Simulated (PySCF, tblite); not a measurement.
**C₅H₁₄AlNSe: geometry, infrared bands and NMR shifts**

Wanted: the infrared bands and NMR shifts of C₅H₁₄AlNSe (`C[Se][CH2][Al@H-]([NH3+])[CH]1CC1`), by calculation.

Programs: tblite 0.8.0 and PySCF 2.14.0, with density-fitted response routines of our own. Each step states its level of theory. These are calculated values for one molecule in the gas phase, unless marked as measured. Atoms count from 0, in the outputs and in this text.

### 1 The starting structure

22 atoms, charge 0, multiplicity 1; geometry from: force field or distance geometry start.

Bonds of the start (Å): C0–Se1 1.96, Se1–C2 1.93, C2–Al3 2.00, Al3–N4 1.90, Al3–C5 2.02, C5–C6 1.51, C6–C7 1.52, C7–C5 1.52, C0–H8 1.11, C0–H9 1.11, C0–H10 1.10, C2–H11 1.11, C2–H12 1.10, Al3–H13 1.59, N4–H14 1.05, N4–H15 1.04, N4–H16 1.04, C5–H17 1.11, C6–H18 1.10, C6–H19 1.11, C7–H20 1.11, C7–H21 1.11.

### 2 Optimising the geometry with GFN2-xTB

Job settings and geometry (Å):

```
{"job": {"kind": "relax", "xc": "GFN2-xTB", "basis": "xTB"}, "charge": 0, "multiplicity": 1}
C      3.734500     0.276000     0.310400
Se     1.918000     0.688300     0.913800
C      1.167400     0.251900    -0.811800
Al    -0.817200     0.500400    -0.751900
N     -1.223800     2.340900    -0.492000
C     -1.571300    -0.559000     0.791400
C     -2.542000    -1.660400     0.420600
C     -1.127400    -2.009700     0.867700
H      3.998900     0.940100    -0.534900
H      3.780000    -0.781900    -0.008500
H      4.436800     0.442900     1.142200
H      1.382700    -0.800600    -1.078000
H      1.570300     0.935000    -1.577800
H     -1.454200    -0.015700    -2.116500
H     -2.253900     2.504900    -0.598700
H     -0.722100     2.915000    -1.202000
H     -0.923100     2.651700     0.456800
H     -1.763200    -0.114800     1.790700
H     -2.725600    -1.815500    -0.654500
H     -3.312200    -1.871400     1.198300
H     -1.076900    -2.424400     1.895500
H     -0.486400    -2.374500     0.038700
```

Command:

```
$ OMP_NUM_THREADS=1 python probes_run.py task.json out
```

One launch serves the whole session: the jobs run in the order shown.

Output:

```text
step      E/eV     max force
  0    -678.28720    2.691
  1    -678.54815    1.844
  2    -678.74637    0.675
  3    -678.78641    0.532
  4    -678.82644    0.432
  5    -678.84675    0.376
  6    -678.86681    0.243
  7    -678.87677    0.206
  8    -678.88318    0.203
  9    -678.88819    0.150
 10    -678.89285    0.151
 11    -678.89646    0.155
 12    -678.89972    0.133
 13    -678.90298    0.131
 14    -678.90647    0.157
 15    -678.91031    0.166
 16    -678.91440    0.146
 17    -678.91799    0.115
 18    -678.92036    0.101
 19    -678.92180    0.086
 20    -678.92297    0.075
 21    -678.92424    0.093
 22    -678.92568    0.111
 23    -678.92724    0.086
 24    -678.92890    0.094
 25    -678.93052    0.108
 26    -678.93195    0.081
 27    -678.93308    0.087
 28    -678.93401    0.067
 29    -678.93484    0.076
 30    -678.93557    0.078
 31    -678.93624    0.075
 32    -678.93692    0.086
 33    -678.93768    0.074
 34    -678.93844    0.060
 35    -678.93909    0.064
 36    -678.93969    0.067
 37    -678.94036    0.060
 38    -678.94118    0.073
 39    -678.94210    0.073
 40    -678.94305    0.104
 41    -678.94401    0.109
 42    -678.94504    0.086
 43    -678.94606    0.078
 44    -678.94699    0.079
 45    -678.94788    0.072
 46    -678.94896    0.107
 47    -678.95053    0.133
 48    -678.95249    0.135
 49    -678.95430    0.099
 50    -678.95567    0.099
 51    -678.95678    0.088
 52    -678.95799    0.079
 53    -678.95925    0.135
 54    -678.96060    0.135
 55    -678.96214    0.079
 56    -678.96400    0.089
 57    -678.96494    0.091
 58    -678.96680    0.107
 59    -678.96773    0.071
 60    -678.96840    0.064
 61    -678.96886    0.061
 62    -678.96939    0.081
 63    -678.97003    0.096
 64    -678.97076    0.080
 65    -678.97144    0.074
 66    -678.97202    0.052
 67    -678.97260    0.064
 68    -678.97340    0.088
 69    -678.97455    0.093
 70    -678.97582    0.108
 71    -678.97709    0.077
 72    -678.97823    0.101
 73    -678.97967    0.121
 74    -678.98155    0.127
 75    -678.98458    0.111
 76    -678.98620    0.081
 77    -678.98731    0.089
 78    -678.98822    0.079
 79    -678.98923    0.081
 80    -678.99030    0.062
 81    -678.99107    0.066
 82    -678.99166    0.051
 83    -678.99234    0.059
 84    -678.99307    0.060
 85    -678.99378    0.060
 86    -678.99432    0.062
 87    -678.99468    0.048
 88    -678.99501    0.040
 89    -678.99527    0.037
 90    -678.99550    0.041
 91    -678.99593    0.045
 92    -678.99650    0.066
 93    -678.99725    0.079
 94    -678.99814    0.073
 95    -678.99928    0.072
 96    -679.00048    0.063
 97    -679.00179    0.085
 98    -679.00227    0.145
 99    -679.00400    0.108
100    -679.00516    0.077
101    -679.00779    0.095
102    -679.00879    0.071
103    -679.00988    0.072
104    -679.01073    0.064
105    -679.01147    0.065
106    -679.01297    0.088
107    -679.01423    0.098
108    -679.01546    0.111
109    -679.01676    0.072
110    -679.01882    0.088
111    -679.02051    0.085
112    -679.02222    0.089
113    -679.02349    0.069
114    -679.02440    0.051
115    -679.02498    0.081
116    -679.02538    0.044
117    -679.02581    0.056
118    -679.02636    0.064
119    -679.02683    0.052
120    -679.02737    0.068
121    -679.02791    0.068
122    -679.02841    0.047
123    -679.02889    0.046
124    -679.02941    0.048
125    -679.03014    0.090
126    -679.03107    0.106
127    -679.03249    0.085
128    -679.03370    0.088
129    -679.03488    0.078
130    -679.03590    0.067
131    -679.03654    0.051
132    -679.03688    0.098
133    -679.03731    0.053
134    -679.03767    0.036
135    -679.03823    0.040
136    -679.03869    0.044
137    -679.03918    0.052
138    -679.03974    0.072
139    -679.04078    0.058
140    -679.04184    0.065
141    -679.04265    0.072
142    -679.04319    0.060
143    -679.04369    0.051
144    -679.04430    0.053
145    -679.04487    0.057
146    -679.04535    0.054
147    -679.04583    0.049
148    -679.04633    0.051
149    -679.04684    0.047
150    -679.04719    0.039
151    -679.04740    0.034
152    -679.04751    0.020
153    -679.04758    0.017
154    -679.04763    0.019
155    -679.04770    0.017
156    -679.04777    0.019
157    -679.04785    0.018
158    -679.04793    0.017
159    -679.04802    0.022
160    -679.04815    0.026
161    -679.04830    0.022
162    -679.04843    0.017
163    -679.04850    0.014
164    -679.04854    0.015
165    -679.04858    0.012
166    -679.04864    0.015
167    -679.04870    0.016
168    -679.04875    0.016
169    -679.04879    0.019
170    -679.04884    0.016
171    -679.04890    0.022
172    -679.04898    0.024
173    -679.04905    0.020
174    -679.04913    0.016
175    -679.04921    0.019
176    -679.04928    0.022
177    -679.04937    0.027
178    -679.04950    0.027
179    -679.04966    0.025
180    -679.04981    0.024
181    -679.04994    0.022
182    -679.05005    0.021
183    -679.05017    0.024
184    -679.05028    0.023
185    -679.05036    0.019
186    -679.05041    0.015
187    -679.05045    0.013
188    -679.05049    0.012
189    -679.05053    0.014
190    -679.05058    0.019
191    -679.05062    0.017
192    -679.05066    0.013
193    -679.05071    0.013
194    -679.05077    0.019
195    -679.05084    0.025
196    -679.05090    0.022
197    -679.05097    0.015
198    -679.05105    0.017
199    -679.05112    0.021
200    -679.05118    0.024
201    -679.05123    0.013
202    -679.05127    0.011
203    -679.05129    0.011
204    -679.05132    0.013
205    -679.05135    0.013
206    -679.05140    0.015
207    -679.05146    0.020
208    -679.05156    0.026
209    -679.05167    0.024
210    -679.05179    0.017
211    -679.05192    0.021
212    -679.05206    0.023
213    -679.05221    0.022
214    -679.05234    0.030
215    -679.05244    0.025
216    -679.05251    0.023
217    -679.05260    0.020
218    -679.05269    0.014
219    -679.05274    0.014
220    -679.05279    0.012
221    -679.05282    0.011
222    -679.05286    0.013
223    -679.05291    0.012
224    -679.05295    0.014
225    -679.05301    0.014
226    -679.05307    0.015
227    -679.05317    0.026
228    -679.05330    0.035
229    -679.05356    0.043
230    -679.05407    0.049
231    -679.05490    0.081
232    -679.05547    0.163
233    -679.05116    0.271
234    -679.05822    0.097
235    -679.05950    0.117
236    -679.06162    0.119
237    -679.06252    0.213
238    -679.06347    0.219
239    -679.06154    0.327
240    -679.06458    0.077
241    -679.06583    0.107
242    -679.06651    0.068
243    -679.06728    0.072
244    -679.06778    0.061
245    -679.06835    0.048
246    -679.06853    0.082
247    -679.06891    0.041
248    -679.06920    0.037
249    -679.06951    0.031
250    -679.06973    0.030
251    -679.07001    0.051
252    -679.07026    0.050
253    -679.07048    0.040
254    -679.07065    0.036
255    -679.07088    0.042
256    -679.07114    0.048
257    -679.07146    0.043
258    -679.07175    0.038
259    -679.07211    0.030
260    -679.07233    0.035
261    -679.07255    0.028
262    -679.07271    0.030
263    -679.07288    0.023
264    -679.07298    0.022
265    -679.07307    0.018
266    -679.07315    0.016
267    -679.07323    0.014
268    -679.07328    0.013
269    -679.07332    0.010
```

The steps of the relaxation: (not every step is listed)

```tsv
step	energy from step 0 (eV)	largest force (eV/Å)
0	0.0000	2.6910
1	-0.2609	1.8443
2	-0.4592	0.6751
3	-0.4992	0.5323
4	-0.5392	0.4317
5	-0.5596	0.3760
6	-0.5796	0.2429
7	-0.5896	0.2059
8	-0.5960	0.2028
33	-0.6505	0.0740
58	-0.6796	0.1069
83	-0.7051	0.0587
108	-0.7283	0.1108
133	-0.7501	0.0533
158	-0.7607	0.0166
183	-0.7630	0.0237
208	-0.7644	0.0258
233	-0.7640	0.2715
258	-0.7845	0.0376
264	-0.7858	0.0218
265	-0.7859	0.0178
266	-0.7860	0.0159
267	-0.7860	0.0142
268	-0.7861	0.0133
269	-0.7861	0.0103
```

Distances of close pairs at the start and the end, largest changes first:

```tsv
bond	before (Å)	after (Å)	change (Å)
Al3–N4	1.903	2.047	+0.144
Se1–C2	1.932	1.975	+0.043
C6–C7	1.524	1.484	-0.040
Al3–C5	2.018	1.979	-0.039
Al3–H13	1.592	1.558	-0.034
C6–H19	1.115	1.081	-0.034
N4–H14	1.049	1.017	-0.031
C2–Al3	2.001	2.031	+0.030
```

The next job starts from the end point, and lists it.

### 3 Harmonic vibrations with GFN2-xTB

Job settings and geometry (Å):

```
{"job": {"kind": "ir", "xc": "GFN2-xTB", "basis": "xTB"}, "charge": 0, "multiplicity": 1}
C      4.171799     1.235399    -0.068184
Se     2.290411     1.743738    -0.134093
C      1.484500    -0.055225    -0.258628
Al    -0.533660    -0.162525    -0.456780
N     -0.994933     1.826247    -0.308623
C     -1.630265    -1.027114     0.945761
C     -3.048386    -1.134780     0.424839
C     -2.152168    -2.314664     0.339360
H      4.433637     0.730817    -0.996262
H      4.327741     0.573816     0.781909
H      4.762806     2.140081     0.047550
H      1.873660    -0.591391     0.619700
H      1.973094    -0.511057    -1.133110
H     -1.029132    -0.388548    -1.916078
H     -1.974593     2.093940    -0.368724
H     -0.488343     2.288158    -1.063717
H     -0.615702     2.182869     0.568854
H     -1.567537    -1.068945     2.031434
H     -3.282025    -0.631152    -0.507977
H     -3.873911    -1.158585     1.122557
H     -2.345883    -3.165824     0.977105
H     -1.791521    -2.585870    -0.647742
```

Output:

```text
mode    cm-1     km/mol
  1      25.3      4.88
  2      33.2      0.68
  3      38.3      4.53
  4      70.5      2.42
  5      88.2      3.33
  6     115.2     11.20
  7     119.6     10.17
  8     133.5      0.21
  9     138.0      0.65
 10     149.4      1.31
 11     181.5      6.42
 12     200.1      0.30
 13     352.3     10.75
 14     384.8     15.52
 15     397.0     52.68
 16     446.1     73.78
 17     485.1     30.60
 18     565.1     23.87
 19     580.1     60.22
 20     594.5    233.35
 21     621.5     30.91
 22     692.8    608.15
 23     806.4      8.43
 24     819.0      2.24
 25     866.1     31.16
 26     882.0     10.11
 27     916.4      4.16
 28     960.4     11.91
 29     984.1     34.53
 30     994.7      6.40
 31    1056.0      1.47
 32    1060.3      0.79
 33    1070.5     14.78
 34    1126.7      0.49
 35    1166.2      0.13
 36    1227.1      5.46
 37    1231.8    231.58
 38    1284.5     21.23
 39    1299.4      4.84
 40    1404.2     19.02
 41    1435.4      3.48
 42    1436.3      3.58
 43    1437.1      0.85
 44    1467.3     48.62
 45    1469.9     85.76
 46    1478.7      1.56
 47    1716.9    270.34
 48    2837.5     49.41
 49    2852.6     18.90
 50    2972.4     59.15
 51    2991.5     12.35
 52    2994.9     25.75
 53    2997.9     19.31
 54    3006.3     51.01
 55    3025.8     15.84
 56    3056.8     38.19
 57    3067.6    107.89
 58    3340.0     13.90
 59    3346.2     20.72
 60    3385.3     17.37
```

Which atoms move in the most intense modes:

```tsv
cm⁻¹	km/mol	atoms
446	73.8	C2 29 %, H16 16 %, H12 15 %, Al3 11 %
580	60.2	H13 30 %, C5 23 %, C2 16 %, Al3 11 %
594	233.3	H13 53 %, Al3 17 %
693	608.1	H13 41 %, Al3 33 %
1232	231.6	H15 29 %, H16 29 %, H14 26 %, N4 15 %
1470	85.8	H15 48 %, H16 37 %
1717	270.3	H13 96 %
3068	107.9	H20 53 %, H19 38 %
```

### 4 Nuclear shieldings: PBE0/pcSseg-1

Settings changed since step 3:

```diff
@@ -1,2 +1,2 @@
-{"job": {"kind": "ir", "xc": "GFN2-xTB", "basis": "xTB"}, "charge": 0, "multiplicity": 1}
+{"job": {"kind": "nmr", "xc": "PBE0", "basis": "pcSseg-1"}, "charge": 0, "multiplicity": 1}
 C      4.171799     1.235399    -0.068184
```

Level: GIAO PBE0/pcSseg-1 NMR shielding, non-relativistic, gas phase.

Output:

```text
coarse grid: 79312 points
cycle   1  E = -2896.6024651324  dE = -4.352e-01  |g| = 8.285e-01  |ddm| = 4.146e+00
cycle   2  E = -2896.5810655735  dE =  2.140e-02  |g| = 7.220e-01  |ddm| = 1.067e+00
cycle   3  E = -2896.6789069825  dE = -9.784e-02  |g| = 1.714e-01  |ddm| = 7.341e-01
cycle   4  E = -2896.6862808153  dE = -7.374e-03  |g| = 3.427e-02  |ddm| = 1.898e-01
cycle   5  E = -2896.6865590595  dE = -2.782e-04  |g| = 1.421e-02  |ddm| = 4.425e-02
cycle   6  E = -2896.6866100595  dE = -5.100e-05  |g| = 1.774e-03  |ddm| = 1.302e-02
cycle   7  E = -2896.6866107780  dE = -7.185e-07  |g| = 8.188e-04  |ddm| = 2.540e-03
final grid: 167208 points
cycle   8  E = -2896.6866703554  dE =  7.517e-08  |g| = 1.142e-03  |ddm| = 2.479e-03
cycle   9  E = -2896.6866700368  dE =  3.186e-07  |g| = 1.603e-03  |ddm| = 2.311e-03
cycle  10  E = -2896.6866706728  dE = -6.360e-07  |g| = 8.686e-05  |ddm| = 1.347e-03
cycle  11  E = -2896.6866706747  dE = -1.868e-09  |g| = 1.300e-05  |ddm| = 8.583e-05
cycle  12  E = -2896.6866706747  dE = -4.547e-11  |g| = 3.826e-06  |ddm| = 1.609e-05
converged SCF energy = -2896.6866706747

GIAO shielding tensors (ppm)
atom      isotropic    diamagn.    paramagn.     s11        s22        s33       span
  0 C      165.518     247.750     -82.232    143.527    164.306    188.721     45.194
  1 Se    1791.226    3001.822   -1210.596   1455.243   1643.656   2274.779    819.536
  2 C      171.794     252.024     -80.230    144.561    179.480    191.341     46.780
  3 Al     414.463     797.138    -382.675    353.453    428.831    461.104    107.651
  4 N      235.262     319.220     -83.958    221.973    237.680    246.133     24.161
  5 C      199.769     246.265     -46.495    165.057    195.307    238.944     73.886
  6 C      187.365     256.331     -68.966    159.705    178.848    223.542     63.836
  7 C      187.020     254.241     -67.221    160.175    178.091    222.794     62.619
  8 H       29.543      29.157       0.386     23.619     27.158     37.852     14.233
  9 H       29.644      29.688      -0.044     23.799     27.431     37.703     13.904
 10 H       30.000      27.859       2.141     23.856     26.325     39.819     15.963
 11 H       30.119      33.946      -3.827     23.612     29.284     37.461     13.849
 12 H       30.198      33.296      -3.098     23.380     29.581     37.632     14.252
 13 H       28.522      31.898      -3.376     24.715     27.832     33.018      8.303
 14 H       29.629      29.773      -0.144     22.492     26.019     40.377     17.886
 15 H       29.316      30.662      -1.346     21.694     27.990     38.263     16.569
 16 H       29.132      31.529      -2.396     22.865     27.593     36.938     14.073
 17 H       32.635      32.246       0.389     25.743     28.426     43.735     17.992
 18 H       31.835      32.172      -0.338     24.867     30.052     40.584     15.717
 19 H       31.197      30.393       0.803     25.076     26.458     42.055     16.979
 20 H       31.110      30.366       0.743     25.019     26.281     42.030     17.011
 21 H       31.586      31.823      -0.237     24.455     29.768     40.535     16.080
```

Run time: 4 min. Hardware: 1 thread of Intel Xeon at 2.50GHz, shared host; peak memory 1.1 GiB.

Shifts follow as δ = σ(reference) − σ, with reference shieldings (ppm) from runs at the same level and on the same kind of geometry: 1H TMS 31.72, 13C TMS 186.9, 15N NH3 267.7, 77Se Me2Se 1758, 27Al AlH4- 490.0. The references are single molecules in the gas phase, so shifts against H2O, NH3, PH3, H3PO4 or CFCl3 are not on the usual liquid scales and can be off by tens of ppm. Shifts against hydride references such as AlH4− lie on their own scale. Atoms listed in one row are averaged.

```tsv
atoms	environment	σ (ppm)	δ (ppm)
C0	methyl carbon bonded to Se	165.5	21.4
C2	sp3 CH2 bonded to Al and Se	171.8	15.1
C7	three-membered-ring carbon	187.0	-0.1
C6	three-membered-ring carbon	187.4	-0.4
C5	three-membered-ring carbon	199.8	-12.8
H13	hydrogen on an aluminium bonded to 2 C, N	28.52	3.20
H14, H15, H16	hydrogen on a donor nitrogen of a Lewis adduct	29.36	2.36
H8, H9, H10	hydrogen on a methyl carbon bonded to Se	29.73	1.99
H11	hydrogen on an sp3 CH2 bonded to Al and Se	30.12	1.60
H12	hydrogen on an sp3 CH2 bonded to Al and Se	30.20	1.52
H20	hydrogen on a three-membered-ring carbon	31.11	0.61
H19	hydrogen on a three-membered-ring carbon	31.20	0.52
H21	hydrogen on a three-membered-ring carbon	31.59	0.13
H18	hydrogen on a three-membered-ring carbon	31.83	-0.12
H17	hydrogen on a three-membered-ring carbon	32.63	-0.92
Se1	selenium bonded to 2 C	1791	-33
Al3	aluminium bonded to 2 C, N, H	414.5	75.5
N4	donor nitrogen of a Lewis adduct	235.3	32.5
```

The run also stored atomic charges by several schemes (e):

```tsv
atoms	Mulliken	IAO	Hirshfeld	ESP fit
C0	-0.32	-0.53	-0.14	-0.45
Se1	-0.26	0.08	-0.02	-0.17
C2	-0.65	-0.72	-0.25	-0.85
Al3	1.00	0.79	0.39	0.84
N4	-0.49	-0.61	-0.16	-0.64
C5	-0.58	-0.50	-0.21	-0.47
C6	-0.24	-0.29	-0.11	-0.29
C7	-0.24	-0.28	-0.10	-0.28
```

Mayer bond orders: C0–Se1 1.02, Se1–C2 1.02, C2–Al3 0.69, Al3–N4 0.38, Al3–C5 0.76, C5–C6 0.94, C6–C7 0.97, C7–C5 0.95.

Ring of atoms C5, C6, C7: NICS(0) -45.9, NICS(1) -9.1, NICS(1)zz -25.7 ppm (means of both faces).

In rings of three or four atoms NICS is ruled by the nearby σ bonds, so it says little on aromaticity.

The fields below are evaluated on a grid from the run's orbitals.

Frontier orbitals at PBE0/pcSseg-1, with the share of their density that lies nearest to each atom:

```tsv
orbital	energy (eV)	lies on
HOMO	-5.78	Se1 79 %
LUMO	0.01	H14, H15, H16 about 19 % each; Se1 9 %; N4 8 %
```

ELF in a plane through or near 8 of the atoms.

Ten even steps from ' ' (0.00) to '@' (1.00):
```
                                                        
                                                        
                                                        
                          ..::##%%..                    
                        ::--++@@@@**                    
              ::++++..  --##**@@@@==                    
              ++%%%%**  ::**..##==                      
        ..    ++--::**..  **%%##..  ..--..              
      %%@@##::++++==::::....::..--::++**++++--          
    ..@@@@@@**%%::::****##==  ..@@**##==++%%**          
      %%@@@@--##**++##++%%##  ==@@++##::**%%==          
      ..====::**::..**%%##**::%%%%**####**::            
          ==####    %%@@%%::..--++%%++==**..            
          ..++==    %%@@##      ::++##@@@@##            
                    ::==..        ..**@@@@@@            
                                    ::@@@@==            
                                      ....              
                                                        
                                                        
                                                        
```
The map spans 15.6 Å across and 10.6 Å up, centred on the molecule. Atoms in the plane (x, y in Å): C0 (-4.3, -0.4), Se1 (-2.8, 0.7), N4 (0.2, 2.1), C6 (3.3, 0.0), H10 (-5.2, 0.1), H11 (-1.5, -1.4), H14 (1.0, 2.7), H20 (3.4, -2.2).

On the surface of density 0.002 e/bohr³ the electrostatic potential runs from -1.07 V near Se1 to 2.28 V near H14.

### 5 What came out

```
                                                              quantity                                                             value
                             strongest single infrared mode (GFN2-xTB)                                              693 cm⁻¹, 608 km/mol
                                          zero-point energy (GFN2-xTB)                                                    108.5 kcal/mol
                                13C shifts against TMS (PBE0/pcSseg-1)                                 21.4, 15.1, -0.1, -0.4, -12.8 ppm
1H shifts against TMS (PBE0/pcSseg-1, means over atoms taken as alike)  3.20, 2.36, 1.99, 1.60, 1.52, 0.61, 0.52, 0.13, -0.12, -0.92 ppm
                             77Se shifts against Me2Se (PBE0/pcSseg-1)                                                           -33 ppm
                             27Al shifts against AlH4- (PBE0/pcSseg-1)                                                          75.5 ppm
                                15N shifts against NH3 (PBE0/pcSseg-1)                                                          32.5 ppm
                                 surface potential, least and greatest                                                -1.07 V and 2.28 V
```

What this shows: Relaxing lowered the energy by 0.786 eV in 269 steps; the close pair that moved most is Al3–N4, from 1.903 to 2.047 Å. All 60 modes are real, so the xTB geometry is a minimum. The strongest single mode, at 693 cm⁻¹, moves mainly H13 and Al3. Unscaled tight-binding wavenumbers are off by several per cent, some by more. Its intensities can rank the bands wrongly. At PBE0/pcSseg-1: The widest tensor belongs to Se1: span 820 ppm, with a paramagnetic part of -1211 ppm. Spin-orbit coupling is left out, which matters for shieldings and couplings at and beside the heavy atoms.
